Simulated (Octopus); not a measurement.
# SnH2BrCl (SMILES [Cl][SnH2][Br]), step by step, part 3 of 4

Octopus 16.4. The steps go on from the part before.

**4. Energy and gradient at PBE (scalar, in the pseudopotentials, pseudodojo_pbe potentials, box margin 5 angstrom, extra states 0, grid spacing 0.221 angstrom, mix field default) (run 5)**

Run with:

```bash
$ OMP_NUM_THREADS=1 octopus > gs.log
```

What it wrote:

```text
Version                : 16.4
************************** Calculation Mode **************************
Input: [CalculationMode = gs]
Input: [SpinComponents = unpolarized]
******************************* Space ********************************
Octopus will run in 3 dimension(s).
Octopus will treat the system as periodic in 0 dimension(s).
Input: [AllElectronType = no]
Input: [PseudopotentialSet = pseudodojo_pbe]
Reading Coordinates from Coordinates block
****************************** Species *******************************
  Species 'Cl'
    type             : pseudopotential
    file format      : UPF2
    valence charge   : 7.0
    atomic number    :  17
    form on file     : kleinman-bylander
    lmax             : 2
    llocal           : -1
    projectors per l : 2
    total projectors : 6
    application form : kleinman-bylander
    orbitals         :  4
    bound orbitals   :  4
  Species 'Sn'
    type             : pseudopotential
    file format      : UPF2
    valence charge   : 14.0
    atomic number    :  50
    form on file     : kleinman-bylander
    lmax             : 2
    llocal           : -1
    projectors per l : 2
    total projectors : 6
    application form : kleinman-bylander
    orbitals         :  9
    bound orbitals   :  9
  Species 'Br'
    type             : pseudopotential
    file format      : UPF2
    valence charge   : 7.0
    atomic number    :  35
    form on file     : kleinman-bylander
    lmax             : 2
    llocal           : -1
    projectors per l : 2
    total projectors : 6
    application form : kleinman-bylander
    orbitals         :  4
    bound orbitals   :  4
  Species 'H'
    type             : pseudopotential
    file format      : UPF2
    valence charge   : 1.0
    atomic number    :   1
    form on file     : kleinman-bylander
    lmax             : 1
    llocal           : -1
    projectors per l : 2
    total projectors : 4
    application form : kleinman-bylander
    orbitals         :  1
    bound orbitals   :  1
***************************** Symmetries *****************************
Symmetry elements : (sigma)
Symmetry group    : Cs
Input: [CurvMethod = curv_affine]
Input: [DerivativesStencil = stencil_star]
Input: [SmearingFunction = semiconducting]
Input: [SymmetrizeDensity = no]
******************************* States *******************************
Total electronic charge  =       30.000
Number of states         =       15
States block-size        =        4
************************** Parallelization ***************************
Info: Octopus will run in *serial*
******************************** Grid ********************************
Simulation Box:
  Type = minimum
  Radius  [A] =   5.000
Main mesh:
  Spacing [A] = ( 0.221, 0.221, 0.221)    volume/point [A^3] =      0.01079
  # inner mesh =     100325
  # total mesh =     141626
  Grid Cutoff [eV] =   769.906690    Grid Cutoff [Ry] =    56.587103
Input: [StatesPack = yes]
Input: [StatesOrthogonalization = cholesky_serial]
Info: the XCFunctional has been selected to match the pseudopotentials
      used in the calculation.
**************************** Theory Level ****************************
Input: [TheoryLevel = kohn_sham]
Exchange-correlation:
  Exchange
    Perdew, Burke & Ernzerhof (GGA)
  Correlation
    Perdew, Burke & Ernzerhof (GGA)
****************************** Hartree *******************************
Input: [DressedOrbitals = no]
The chosen Poisson solver is 'interpolating scaling functions'
Input: [FilterPotentials = filter_TS]
Info: Pseudopotential for Cl
  Radii for localized parts:
    local part     =  1.2 A
    non-local part =  1.4 A
    orbitals       =  4.2 A
Info: Pseudopotential for Sn
  Radii for localized parts:
    local part     =  1.3 A
    non-local part =  1.7 A
    orbitals       =  6.2 A
Info: Pseudopotential for Br
  Radii for localized parts:
    local part     =  1.2 A
    non-local part =  1.5 A
    orbitals       =  4.5 A
Info: Pseudopotential for H
  Radii for localized parts:
    local part     =  1.0 A
    non-local part =  0.8 A
    orbitals       =  4.6 A
Input: [RelativisticCorrection = non_relativistic]
Input: [DFTULevel = dft_u_none]
Input: [MagneticConstrain = 0]
****************** Approximate memory requirements *******************
Mesh
  global  :       1.1 MiB
  local   :       4.3 MiB
  total   :       5.4 MiB
States
  real    :      16.2 MiB (par_kpoints + par_states + par_domains)
  complex :      32.4 MiB (par_kpoints + par_states + par_domains)
Info: Generating external potential
      done.
Input: [InteractionTiming = timing_exact]
Info: Octopus initialization completed.
Info: Starting calculation mode.
Info: Allocating ground state wave-functions
      Block       1 contains       4 states:       1 -       4
      Block       2 contains       4 states:       5 -       8
      Block       3 contains       4 states:       9 -      12
      Block       4 contains       3 states:      13 -      15
Info: Ground-state allocation done.
Info: Could not find 'restart/gs' directory for restart.
Info: No restart information will be read.
** Warning:
**   Unable to read wavefunctions.
**   Starting from scratch!
**************************** Eigensolver *****************************
Input: [Eigensolver = cg]
Input: [Preconditioner = pre_filter]
Input: [PreconditionerFilterFactor = 0.5000]
Input: [SubspaceDiagonalization = standard]
Input: [MixField = potential] (what to mix during SCF cycles)
Input: [MixingScheme = broyden]
Info: Mixing uses    4 steps and restarts after   20 steps.
Input: [LCAOStart = lcao_states]
Input: [LCAOScaleFactor = 1.000]
Input: [LCAOMaximumOrbitalRadius = 10.58 A]
Info: Double-precision storage for     4 extra orbitals will be allocated.
Info: Unnormalized total charge =     29.998929
Info: Renormalized total charge =     30.000000
Info: Setting up Hamiltonian.
Info: Performing initial LCAO calculation with     19 orbitals.
Info: Getting Hamiltonian matrix elements.
Eigenvalues [eV]
 #st  Spin   Eigenvalue      Occupation
   1   --   -27.403899       2.000000
   2   --   -27.285397       2.000000
   3   --   -26.949736       2.000000
   4   --   -26.878314       2.000000
   5   --   -26.825602       2.000000
   6   --   -21.666064       2.000000
   7   --   -20.845062       2.000000
   8   --   -13.547958       2.000000
   9   --   -10.084011       2.000000
  10   --   -10.045342       2.000000
  11   --    -9.713493       2.000000
  12   --    -8.952896       2.000000
  13   --    -8.904218       2.000000
  14   --    -8.285468       2.000000
  15   --    -8.203224       2.000000
Info: Ground-state restart information will be written to 'restart/gs'.
Info: SCF using real wavefunctions.
Info: Starting SCF iteration.
*********************** SCF CYCLE ITER #    1 ************************
 etot  = -3.06315320E+03 abs_ev   =  3.75E+00 rel_ev   =  7.28E-03
 ediff =        1.13E+02 abs_dens =  2.80E+00 rel_dens =  9.34E-02
Converged eigenvectors: 0
#  State  Eigenvalue [eV]  Occupation    Error
      1      -27.481080    2.000000   ( 2.1E-02)
      2      -27.341870    2.000000   ( 1.9E-02)
      3      -26.978281    2.000000   ( 1.2E-02)
      4      -26.899617    2.000000   ( 9.7E-03)
      5      -26.847226    2.000000   ( 9.1E-03)
      6      -21.716861    2.000000   ( 1.3E-02)
      7      -20.881292    2.000000   ( 1.1E-02)
      8      -13.945269    2.000000   ( 3.8E-02)
      9      -10.437724    2.000000   ( 4.5E-02)
     10      -10.320680    2.000000   ( 2.7E-02)
     11       -9.897113    2.000000   ( 2.6E-02)
     12       -9.070264    2.000000   ( 2.1E-02)
     13       -9.023463    2.000000   ( 2.0E-02)
     14       -8.342973    2.000000   ( 1.4E-02)
     15       -8.280735    2.000000   ( 1.7E-02)
                                                                     ^
*********************** SCF CYCLE ITER #    2 ************************
 etot  = -3.08241558E+03 abs_ev   =  1.52E+00 rel_ev   =  2.95E-03
 ediff =        7.08E-01 abs_dens =  7.50E-01 rel_dens =  2.50E-02
Converged eigenvectors: 0
#  State  Eigenvalue [eV]  Occupation    Error
      1      -28.154616    2.000000   ( 5.0E-03)
      2      -28.011129    2.000000   ( 4.6E-03)
      3      -27.650078    2.000000   ( 3.0E-03)
      4      -27.587442    2.000000   ( 3.3E-03)
      5      -27.550913    2.000000   ( 2.6E-03)
      6      -21.024545    2.000000   ( 7.2E-03)
      7      -20.404492    2.000000   ( 4.4E-03)
      8      -13.961635    2.000000   ( 8.5E-03)
      9      -10.232073    2.000000   ( 1.0E-02)
     10       -9.917894    2.000000   ( 7.6E-03)
     11       -9.612075    2.000000   ( 1.1E-02)
     12       -8.433572    2.000000   ( 6.5E-03)
     13       -8.410819    2.000000   ( 6.5E-03)
     14       -7.899598    2.000000   ( 5.1E-03)
     15       -7.855945    2.000000   ( 5.2E-03)
                                                                     ^
[eigenvalue tables of the cycles between left out]
*********************** SCF CYCLE ITER #    3 ************************
 etot  = -3.07368692E+03 abs_ev   =  6.48E+00 rel_ev   =  1.28E-02
 ediff =        3.21E-01 abs_dens =  2.05E-01 rel_dens =  6.83E-03
*********************** SCF CYCLE ITER #    4 ************************
 etot  = -3.05909245E+03 abs_ev   =  9.92E+00 rel_ev   =  2.00E-02
 ediff =        5.36E-01 abs_dens =  2.27E-01 rel_dens =  7.55E-03
*********************** SCF CYCLE ITER #    5 ************************
 etot  = -3.05639436E+03 abs_ev   =  1.84E+00 rel_ev   =  3.71E-03
 ediff =        9.92E-02 abs_dens =  5.19E-02 rel_dens =  1.73E-03
*********************** SCF CYCLE ITER #    6 ************************
 etot  = -3.05863821E+03 abs_ev   =  9.77E-01 rel_ev   =  1.97E-03
 ediff =        8.25E-02 abs_dens =  4.15E-02 rel_dens =  1.38E-03
*********************** SCF CYCLE ITER #    7 ************************
 etot  = -3.05792344E+03 abs_ev   =  3.54E-01 rel_ev   =  7.14E-04
 ediff =        2.63E-02 abs_dens =  1.12E-02 rel_dens =  3.74E-04
*********************** SCF CYCLE ITER #    8 ************************
 etot  = -3.05791316E+03 abs_ev   =  4.86E-02 rel_ev   =  9.80E-05
 ediff =        3.77E-04 abs_dens =  5.76E-03 rel_dens =  1.92E-04
*********************** SCF CYCLE ITER #    9 ************************
 etot  = -3.05797536E+03 abs_ev   =  4.35E-02 rel_ev   =  8.78E-05
 ediff =        2.29E-03 abs_dens =  2.06E-03 rel_dens =  6.88E-05
*********************** SCF CYCLE ITER #   10 ************************
 etot  = -3.05796973E+03 abs_ev   =  9.30E-03 rel_ev   =  1.88E-05
 ediff =        2.07E-04 abs_dens =  1.07E-03 rel_dens =  3.58E-05
*********************** SCF CYCLE ITER #   11 ************************
 etot  = -3.05796323E+03 abs_ev   =  1.87E-03 rel_ev   =  3.77E-06
 ediff =        2.39E-04 abs_dens =  4.00E-04 rel_dens =  1.33E-05
*********************** SCF CYCLE ITER #   12 ************************
 etot  = -3.05796236E+03 abs_ev   =  1.24E-03 rel_ev   =  2.50E-06
 ediff =        3.21E-05 abs_dens =  1.25E-04 rel_dens =  4.16E-06
*********************** SCF CYCLE ITER #   13 ************************
 etot  = -3.05796096E+03 abs_ev   =  1.57E-03 rel_ev   =  3.17E-06
 ediff =        5.15E-05 abs_dens =  8.44E-05 rel_dens =  2.81E-06
*********************** SCF CYCLE ITER #   14 ************************
 etot  = -3.05796055E+03 abs_ev   =  1.74E-04 rel_ev   =  3.52E-07
 ediff =        1.50E-05 abs_dens =  1.49E-05 rel_dens =  4.95E-07
Converged eigenvectors: 0
#  State  Eigenvalue [eV]  Occupation    Error
      1      -27.629179    2.000000   ( 2.4E-07)
      2      -27.478069    2.000000   ( 2.5E-07)
      3      -27.148448    2.000000   ( 2.8E-07)
      4      -27.064142    2.000000   ( 9.1E-07)
      5      -27.044973    2.000000   ( 1.3E-06)
      6      -20.349102    2.000000   ( 6.1E-07)
      7      -19.818515    2.000000   ( 1.6E-06)
      8      -13.372854    2.000000   ( 1.3E-06)
      9       -9.426466    2.000000   ( 2.2E-07)
     10       -9.349876    2.000000   ( 3.5E-07)
     11       -9.116476    2.000000   ( 2.7E-07)
     12       -7.801156    2.000000   ( 4.8E-07)
     13       -7.726189    2.000000   ( 1.2E-06)
     14       -7.348828    2.000000   ( 6.2E-07)
     15       -7.266259    2.000000   ( 1.0E-06)
                                                                     ^
*********************** SCF CYCLE ITER #   15 ************************
 etot  = -3.05795991E+03 abs_ev   =  1.94E-04 rel_ev   =  3.92E-07
 ediff =        2.35E-05 abs_dens =  1.66E-05 rel_dens =  5.52E-07
Converged eigenvectors: 1
#  State  Eigenvalue [eV]  Occupation    Error
      1      -27.629156    2.000000   ( 9.1E-08)
      2      -27.478045    2.000000   ( 1.2E-07)
      3      -27.148425    2.000000   ( 1.5E-07)
      4      -27.064118    2.000000   ( 5.6E-07)
      5      -27.044948    2.000000   ( 3.1E-07)
      6      -20.349102    2.000000   ( 4.2E-07)
      7      -19.818530    2.000000   ( 1.2E-06)
      8      -13.372843    2.000000   ( 9.4E-07)
      9       -9.426456    2.000000   ( 2.4E-07)
     10       -9.349873    2.000000   ( 3.0E-07)
     11       -9.116482    2.000000   ( 3.9E-07)
     12       -7.801157    2.000000   ( 2.8E-07)
     13       -7.726188    2.000000   ( 5.3E-07)
     14       -7.348841    2.000000   ( 4.9E-07)
     15       -7.266270    2.000000   ( 8.1E-07)
                                                                     ^
Info: SCF converged in   15 iterations
** Warning:
**   Some of the states are not fully converged!
Info: Number of matrix-vector products:       2935
Octopus emitted 2 warnings.
```

Run time: 28 s. Hardware: 1 thread of Intel Xeon Platinum 8259CL at 2.50GHz (Skylake/Cascade Lake), shared host; peak memory 0.12 GiB.

[end of part 3 of 4]
